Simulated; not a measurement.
**C2H8Ge (built from SMILES [CH3][GeH2][CH3]): a barrier at many levels of theory**

Aim: the barrier and energy of one elementary step (H2–H3 formed, Ge1–H2 broken, Ge1–H3 broken) from LDA up to coupled cluster, on fixed structures, to see where each rung fails.

Computed with an electronic-structure code, Gaussian basis. Level: single points in def2-TZVPP on PBE0-D4/def2-TZVP structures.

Levels: SPW92, PBE-D4, BLYP-D4, r2SCAN-D4, B97M-V, PBE0-D4, B3LYP-D4, r2SCAN0-D4, BHLYP-D4, CAM-B3LYP-D4, wB97X-V, wB97M-V, B2PLYP, PBE-QIDH, RPA on PBE, Hartree-Fock, MP2, CCSD, CCSD(T). The reference is CCSD(T) at the basis limit, from triple and quadruple zeta. Zero-point energies come from PBE0-D4 vibrations.

Cores are frozen in the correlated methods. Filled d shells of the heavier atoms are correlated. B3LYP uses VWN-RPA correlation. B2PLYP carries no dispersion term here.

13 further runs of the same task are left out: 13 set aside as unsound or not needed.

## 1. Start, saddle and end, as given

Charge 0, multiplicity 1. The folders r, ts and p hold the start, the saddle and the end; their coordinates stand in the first inputs.

```
  pair  r (Å)  ts (Å)  p (Å)
 H2–H3  2.496   1.165  0.760
Ge1–H2  1.544   1.579  2.258
Ge1–H3  1.544   1.753  2.390
```

## 2. wB97M-V/def2-TZVPP

Contents of r/in.yaml:

```yaml
crystal:
  periodic: [false, false, false]
  atoms:
    - {symbol: Ge, position_ang: [-0.086971, -0.755020, -0.079345]}
    - {symbol: H, position_ang: [-1.257102, -1.597755, 0.471567]}
    - {symbol: H, position_ang: [0.876262, -1.707953, -0.818947]}
    - {symbol: C, position_ang: [0.853194, 0.108382, 1.401149]}
    - {symbol: C, position_ang: [-0.773547, 0.582654, -1.328535]}
    - {symbol: H, position_ang: [0.178069, 0.774791, 1.940601]}
    - {symbol: H, position_ang: [1.692467, 0.695795, 1.025027]}
    - {symbol: H, position_ang: [1.237252, -0.635257, 2.100560]}
    - {symbol: H, position_ang: [-1.299307, 0.104270, -2.155821]}
    - {symbol: H, position_ang: [-1.467030, 1.254407, -0.819877]}
    - {symbol: H, position_ang: [0.046815, 1.175586, -1.736380]}
basis:
  gaussian: {orbitals: def2-TZVPP}
hamiltonian: {xc: {name: wB97M-V}}
```

Contents of ts/in.yaml:

```yaml
crystal:
  periodic: [false, false, false]
  atoms:
    - {symbol: Ge, position_ang: [-0.651005, -0.437825, 0.311907]}
    - {symbol: H, position_ang: [-0.594598, -1.986635, 0.009179]}
    - {symbol: H, position_ang: [0.377792, -1.599458, -0.503051]}
    - {symbol: C, position_ang: [0.855656, 0.143591, 1.449145]}
    - {symbol: C, position_ang: [-0.808402, 0.628744, -1.343098]}
    - {symbol: H, position_ang: [0.486058, 0.877526, 2.166253]}
    - {symbol: H, position_ang: [1.660670, 0.589752, 0.866396]}
    - {symbol: H, position_ang: [1.243422, -0.710291, 2.005385]}
    - {symbol: H, position_ang: [-1.225476, 0.009509, -2.137755]}
    - {symbol: H, position_ang: [-1.495912, 1.455203, -1.159241]}
    - {symbol: H, position_ang: [0.151897, 1.029786, -1.665121]}
basis:
  gaussian: {orbitals: def2-TZVPP}
hamiltonian: {xc: {name: wB97M-V}}
```

Contents of p/in.yaml:

```yaml
crystal:
  periodic: [false, false, false]
  atoms:
    - {symbol: Ge, position_ang: [-0.985228, -0.412399, 0.515499]}
    - {symbol: H, position_ang: [-0.078925, -2.290483, -0.350910]}
    - {symbol: H, position_ang: [0.504194, -1.890934, -0.628997]}
    - {symbol: C, position_ang: [0.714875, 0.201994, 1.375572]}
    - {symbol: C, position_ang: [-0.804951, 0.645082, -1.174706]}
    - {symbol: H, position_ang: [0.471639, 1.176538, 1.818758]}
    - {symbol: H, position_ang: [1.545382, 0.357217, 0.684534]}
    - {symbol: H, position_ang: [1.026796, -0.453054, 2.190555]}
    - {symbol: H, position_ang: [-1.452050, 0.269622, -1.968979]}
    - {symbol: H, position_ang: [-1.159109, 1.651958, -0.917632]}
    - {symbol: H, position_ang: [0.217478, 0.744362, -1.543694]}
basis:
  gaussian: {orbitals: def2-TZVPP}
hamiltonian: {xc: {name: wB97M-V}}
```

The command line of these runs was not kept.

After this run come: CCSD(T)/def2-TZVPP; MP2/def2-QZVPP; Vibrations of the start structure; Vibrations of the end structure.

**Question.** What will these runs give? Wanted: barrier, CCSD(T)/CBS; reverse barrier, CCSD(T)/CBS; step energy, CCSD(T)/CBS; barrier with zero-point energy; step energy with zero-point energy; imaginary mode at the saddle; largest T1 diagnostic.

**Answer**, as computed:

| quantity | value |
| --- | --- |
| barrier, CCSD(T)/CBS | 2.509 eV |
| reverse barrier, CCSD(T)/CBS | 0.720 eV |
| step energy, CCSD(T)/CBS | +1.789 eV |
| barrier with zero-point energy | 2.415 eV |
| step energy with zero-point energy | +1.663 eV |
| imaginary mode at the saddle | 1205i cm⁻¹ |
| largest T1 diagnostic | 0.011 |

Among the functionals PBE0-D4 lands nearest to CCSD(T)/CBS (-0.019 eV) and SPW92 farthest (-0.367 eV). By rung, the mean size of the error is: LDA 0.367, GGA 0.244, meta-GGA 0.072, hybrid 0.100, range-separated hybrid 0.149, double hybrid 0.134 eV. PBE-D4 gives a barrier 0.266 eV too low, outside chemical accuracy (1 kcal/mol, 0.043 eV). The barrier rises with the share of exact exchange, from BLYP-D4 through B3LYP-D4 to BHLYP-D4 (-0.221, -0.020, +0.283 eV). Hartree-Fock, with no correlation, is off by +0.780 eV. Zero-point motion lowers the barrier by 0.094 eV. The restricted Hartree–Fock reference is unstable towards an unrestricted one at one or more of these structures.

Time and hardware: 97 of the runs behind this (inputs of 2 to 11 atoms) took 0.1 s to 1.7 min of wall time each (median 2.9 s), on 4 threads (processor not recorded). Among them: CCSD(T)/def2-QZVPP (2 atoms), 0.2 s; BHLYP-D4/def2-TZVPP (5 runs, 2 to 11 atoms), 0.1 to 2 s each; CAM-B3LYP-D4/def2-TZVPP (5 runs, 2 to 11 atoms), 0.15 to 2.5 s each; wB97M-V/def2-TZVPP (5 runs, 2 to 11 atoms), 0.2 to 7 s each; MP2/def2-QZVPP (4 runs, 9 to 11 atoms), 14 to 21 s each; PBE0-D4/def2-TZVP vibrational analysis (5 runs, 2 to 11 atoms), 0.25 s to 1.7 min each. This isn't a like-for-like benchmark. The program was a development build.
